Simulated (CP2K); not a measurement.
# MoN3H4F (SMILES [NH]=[Mo](=[NH])([NH2])[F]) at GFN2-xTB, part 2 of 2

CP2K 2026.2. Earlier steps stand in the parts before.

## 3. The distorted shape

Input file molecule.inp:

```
&GLOBAL
   PROJECT_NAME molecule
   RUN_TYPE ENERGY_FORCE
   PRINT_LEVEL MEDIUM
&END GLOBAL

&FORCE_EVAL
   METHOD Quickstep
   &DFT
      &QS
         METHOD XTB
         EPS_DEFAULT 1.0E-10
         &XTB
            GFN_TYPE TBLITE
            &TBLITE
               METHOD GFN2
            &END TBLITE
            CHECK_ATOMIC_CHARGES F
         &END XTB
      &END QS
      ! cluster boundary conditions
      &POISSON
         PERIODIC NONE
         POISSON_SOLVER ANALYTIC
      &END POISSON
      ! SCF settings
      &SCF
         SCF_GUESS ATOMIC
         EPS_SCF 1.0E-06
         MAX_SCF 150
         ADDED_MOS 4
         &DIAGONALIZATION
            ALGORITHM STANDARD
         &END DIAGONALIZATION
         &MIXING
            METHOD DIRECT_P_MIXING
            ALPHA 0.4
         &END MIXING
         &SMEAR ON
            METHOD FERMI_DIRAC
            ELECTRONIC_TEMPERATURE [K] 300
         &END SMEAR
      &END SCF
      ! extra output
      &PRINT
         &MOMENTS
            PERIODIC F
            REFERENCE COM
            MAX_MOMENT 1
         &END MOMENTS
         &MO ON
            ENERGIES T
            OCCUPATION_NUMBERS T
            NDIGITS 6
            &EACH
               QS_SCF 0
            &END EACH
            ADD_LAST NUMERIC
         &END MO
         &HIRSHFELD OFF
         &END HIRSHFELD
      &END PRINT
   &END DFT
   &SUBSYS
      &CELL
         ABC 13 13.8 12.8
         PERIODIC NONE
      &END CELL
      &COORD
         N      0.275786     2.903779    -1.220979
         Mo     0.776986     1.336379    -1.734879
         N      2.484586     1.133279    -1.611779
         N     -0.817400    -1.193800     0.703500
         F      0.240386     1.058379    -3.506079
         H      0.418886     3.844679    -0.881179
         H      3.429486     1.431879    -1.413879
         H     -0.324600    -2.001600     1.052100
         H     -1.612600    -0.968900     1.281300
      &END COORD
      &TOPOLOGY
         &CENTER_COORDINATES
         &END CENTER_COORDINATES
      &END TOPOLOGY
   &END SUBSYS
   ! extra output
   &PRINT
      &FORCES ON
      &END FORCES
   &END PRINT
&END FORCE_EVAL
```

Run with:

```console
OMP_NUM_THREADS=1 cp2k.psmp molecule.inp > molecule.out
```

Output:

```text
CP2K| version string:                                       CP2K version 2026.2
 CP2K| Input file name                                              molecule.inp

 GLOBAL| Basis set file name                                           BASIS_SET
 GLOBAL| Potential file name                                           POTENTIAL
 GLOBAL| Coordinate file name                                      __STD_INPUT__
 GLOBAL| Method name                                                        CP2K
 GLOBAL| Project name                                                   molecule
 GLOBAL| Run type                                                   ENERGY_FORCE
 GLOBAL| FFT library                                                       FFTW3
 GLOBAL| Diagonalization library                                       ScaLAPACK
 GLOBAL| Global print level                                               MEDIUM
 GLOBAL| Total number of message passing processes                             1
 GLOBAL| Number of threads for this process                                    1
 GLOBAL| CPU model name                          Intel(R) Xeon(R) Platinum 8488C

 CELL| Volume [angstrom^3]:                                          2296.320000
 CELL| Vector a [angstrom]:      13.000     0.000     0.000   |a| =    13.000000
 CELL| Vector b [angstrom]:       0.000    13.800     0.000   |b| =    13.800000
 CELL| Vector c [angstrom]:       0.000     0.000    12.800   |c| =    12.800000
 CELL| Angle (b,c), alpha [degree]:                                    90.000000
 CELL| Angle (a,c), beta  [degree]:                                    90.000000
 CELL| Angle (a,b), gamma [degree]:                                    90.000000
 CELL| Numerically orthorhombic:                                             YES
 CELL| Periodicity                                                          NONE

 GENERATE|  Preliminary Number of Bonds generated:                             0
 GENERATE|  Achieved consistency in connectivity generation.

                  #####   #####        #     #   #     #       #
                 #     # #     #      #    ##### #     #   # #####  ####
                 #     # #           #       #   ###   #       #   #    #
                 #     #  #####     #        #   #  #  #   #   #   ######
                 #   # #       #   #         #   #   # #   #   #   #
                 #    #  #     #  #          #   #  #  # # #   #    #   #
                  #### #  #####  #           #   ###   ##  #   #     ###

                                   GFN2-xTB
                                 Version 0.0

 xTB| Parameter file                                             xTB1_parameters
 xTB| Basis expansion STO-NG                                                   6
 xTB| Basis expansion STO-NG for Hydrogen                                      4
 xTB| Repulsive pair potential accuracy                               0.1000E-09
 xTB| Repulsive enhancement factor                                      0.000000
 xTB| Halogen interaction potential                                            T
 xTB| Halogen interaction potential cutoff radius                         20.000
 xTB| Nonbonded interactions                                                   F
 xTB| vdW potential type:                                              DFTD3(BJ)
 xTB| D3 Dispersion: Parameter                                         dftd3.dat
 xTB| Huckel constants ks kp kd                        1.850     2.250     2.000
 xTB| Huckel constants ksp k2sh                                  2.080     2.850
 xTB| Mataga-Nishimoto exponent                                            2.000
 xTB| Repulsion potential exponent                                         1.500
 xTB| Coordination number scaling kcn(s) kcn(p) kc     0.006    -0.003    -0.005
 xTB| Electronegativity scaling                                           -0.007
 xTB| Halogen potential scaling kxr kx2                          1.300     0.440
 xTB| SCC mixer:                                                       AUTO
 xTB| tblite accuracy:                                                 1.000E+00
 xTB| tblite SCC mixer damping:                                            0.400
 xTB| tblite SCC mixer iterations:                                           250
 xTB| tblite SCC mixer memory:                                               250
 xTB| tblite SCC mixer solver:                                         GVD
 xTB| tblite SCC mixer omega0:                                         1.000E-02
 xTB| tblite SCC mixer min weight:                                     1.000E+00
 xTB| tblite SCC mixer max weight:                                     1.000E+05
 xTB| tblite SCC mixer weight factor:                                  1.000E-02

 ATOMIC KIND INFORMATION

  1. Atomic kind: N                                     Number of atoms:       3

     Orbital Basis Set                                                 N _STO-4G

       Number of orbital shell sets:                                           2
       Number of orbital shells:                                               2
       Number of primitive Cartesian functions:                                8
       Number of Cartesian basis functions:                                    4
       Number of spherical basis functions:                                    4
       Norm type:                                                              3

     AE Potential information for                                       Nitrogen
       Gaussian exponent of the core charge distribution:               3.555556
       Electronic configuration (s p d ...):                       2   3   0   0

[... 116 lines left out ...]
  Step     Update method      Time    Convergence         Total energy    Change
[... 63 lines left out ...]
  *** SCF run converged in    61 steps ***

  Core Hamiltonian energy:                                    -17.73566403988133
  Repulsive potential energy:                                   0.14455117106083
  Electrostatic energy:                                         0.12634244743210
  Self-consistent dispersion energy:                           -0.00428969567748
  Non-self consistent dispersion energy:                        0.00001378269382
  Correction for halogen bonding:                               0.00000000000000
  Electronic entropic energy:                                  -0.00101054191278
  Fermi energy:                                                -0.34276773535718

  Total energy:                                               -17.47005687628483
  Total energy (extrapolated to T->0):                        -17.46955160532844

 MULLIKEN POPULATION ANALYSIS

  # Atom   Element   Kind        Atomic population                    Net charge
       1     N          1                 5.444453                     -0.444453
       3     N          1                 5.444453                     -0.444453
       4     N          1                 5.445182                     -0.445182
[... 5 lines of this table left out ...]
       9     H          4                 0.872272                      0.127728
 # Total charge                          32.000000                      0.000000

 TB_DIPOLE| Dipole type                                             non-periodic
 TB_DIPOLE| Ref. Point [Bohr]      11.83721251      13.53343764      11.11108898
 TB_DIPOLE| Moment [a.u.]           0.76314965       0.88793601       0.29479762
 TB_DIPOLE| Moment [Debye]          1.93973274       2.25690799       0.74930075
 TB_DIPOLE| Derivative [a.u.]       0.00000000       0.00000000       0.00000000

 MO| EIGENVALUES AND OCCUPATION NUMBERS
 MO|
 MO|  Index      Eigenvalue [a.u.]        Eigenvalue [eV]             Occupation
 MO|      1              -0.846744             -23.041074               2.000000
 MO|      2              -0.628782             -17.110038               2.000000
 MO|      3              -0.619216             -16.849716               2.000000
[... 25 lines of this table left out ...]
 MO|     29               0.432076              11.757375               0.000000
 MO| Sum:                                                              32.000000
 MO| E(Fermi):           -0.342768 a.u.         -9.327184 eV

 ENERGY| Total FORCE_EVAL ( QS ) energy [hartree]            -17.470056876284829

 FORCES| Atomic forces [hartree/bohr]
 FORCES|   Atom     x               y               z               |f|
 FORCES|      1 -5.02085674E-03  8.08289815E-03  1.19478084E-02   1.52739114E-02
 FORCES|      2 -2.21883849E-02 -2.51944763E-02 -1.16449126E-02   3.55343503E-02
 FORCES|      3  1.11677246E-02 -4.94464394E-03  9.04204059E-03   1.51962520E-02
[... 6 lines of this table left out ...]
 FORCES| Sum     5.03069808E-17  3.03576608E-17 -7.50267903E-17
 FORCES| Total atomic force                                       9.52963754E-17

 MEMORY| Estimated peak process memory [MiB]                                 189

 -------------------------------------------------------------------------------
 ----                             MULTIGRID INFO                            ----
 -------------------------------------------------------------------------------
 total grid count     :           930              cutoff [a.u.]            1.00

 -------------------------------------------------------------------------------
 -                                                                             -
 -                                T I M I N G                                  -
 -                                                                             -
 -------------------------------------------------------------------------------
 SUBROUTINE                       CALLS  ASD         SELF TIME        TOTAL TIME
                                MAXIMUM       AVERAGE  MAXIMUM  AVERAGE  MAXIMUM
 CP2K                                 1  1.0    0.004    0.004    0.119    0.119
 qs_forces                            1  2.0    0.000    0.000    0.111    0.111
 qs_energies                          1  3.0    0.000    0.000    0.109    0.109
 scf_env_do_scf                       1  4.0    0.000    0.000    0.104    0.104
 scf_env_do_scf_inner_loop           61  5.0    0.009    0.009    0.104    0.104
 qs_scf_new_mos                      61  6.0    0.001    0.001    0.075    0.075
 cp_dbcsr_plus_fm_fm_t               63  8.0    0.000    0.000    0.037    0.037
 calculate_dm_sparse                 62  7.0    0.000    0.000    0.036    0.036
 dbcsr_multiply_generic              63  9.0    0.002    0.002    0.027    0.027
 copy_dbcsr_to_fm                   123  7.5    0.001    0.001    0.017    0.017
 dbcsr_complete_redistribute        249  9.2    0.007    0.007    0.016    0.016
 make_m2s                           126 10.0    0.001    0.001    0.015    0.015
 eigensolver                         62  7.0    0.001    0.001    0.015    0.015
 qs_ks_update_qs_env                 61  6.0    0.000    0.000    0.015    0.015
 rebuild_ks_matrix                   62  7.0    0.000    0.000    0.015    0.015
 -------------------------------------------------------------------------------

 -------------------------------------------------------------------------------
```

Wall time 1 s (1 thread of Intel Xeon Platinum 8488C (Sapphire Rapids), shared host); peak memory 0.19 GiB.

## 4. Results

The summary covers parts 1 to 2.

At GFN2-xTB:

| quantity | value |
| --- | --- |
| first shape: total energy | -17.65209 Eh |
| first shape: dipole moment (from atomic charges alone) | 3.58 D |
| first shape: HOMO energy | -10.05 eV |
| first shape: LUMO energy | -6.72 eV |
| first shape: HOMO–LUMO gap | 3.33 eV |
| first shape: largest force on an atom | 1.189 eV/Å |
| distorted shape: total energy | -17.47006 Eh |
| distorted shape: dipole moment (from atomic charges alone) | 3.07 D |
| distorted shape: HOMO energy | -9.39 eV |
| distorted shape: LUMO energy | -9.26 eV |
| distorted shape: HOMO–LUMO gap | 0.13 eV |
| distorted shape: largest force on an atom | 1.827 eV/Å |
| energy change with the Mo2–N4 bond stretched from 1.929 to 3.859 Å | 4.953 eV |

What this shows: One bond (distorted shape) is far stretched, which a spin-restricted single reference describes badly. With the Mo2–N4 bond stretched from 1.929 to 3.859 Å the energy rises by 4.95 eV (478 kJ/mol). The first shape isn't relaxed at this level, so the change isn't measured from a minimum. A restricted reference can't describe the breaking bond well at this length. The largest force (first shape) is 1.19 eV/Å: the shape isn't a stationary point for this species at this level. The dipole (first shape) comes from point charges on the atoms alone, without atomic dipoles, so it is partial. The dipole (distorted shape) comes from point charges on the atoms alone, without atomic dipoles, so it is partial.
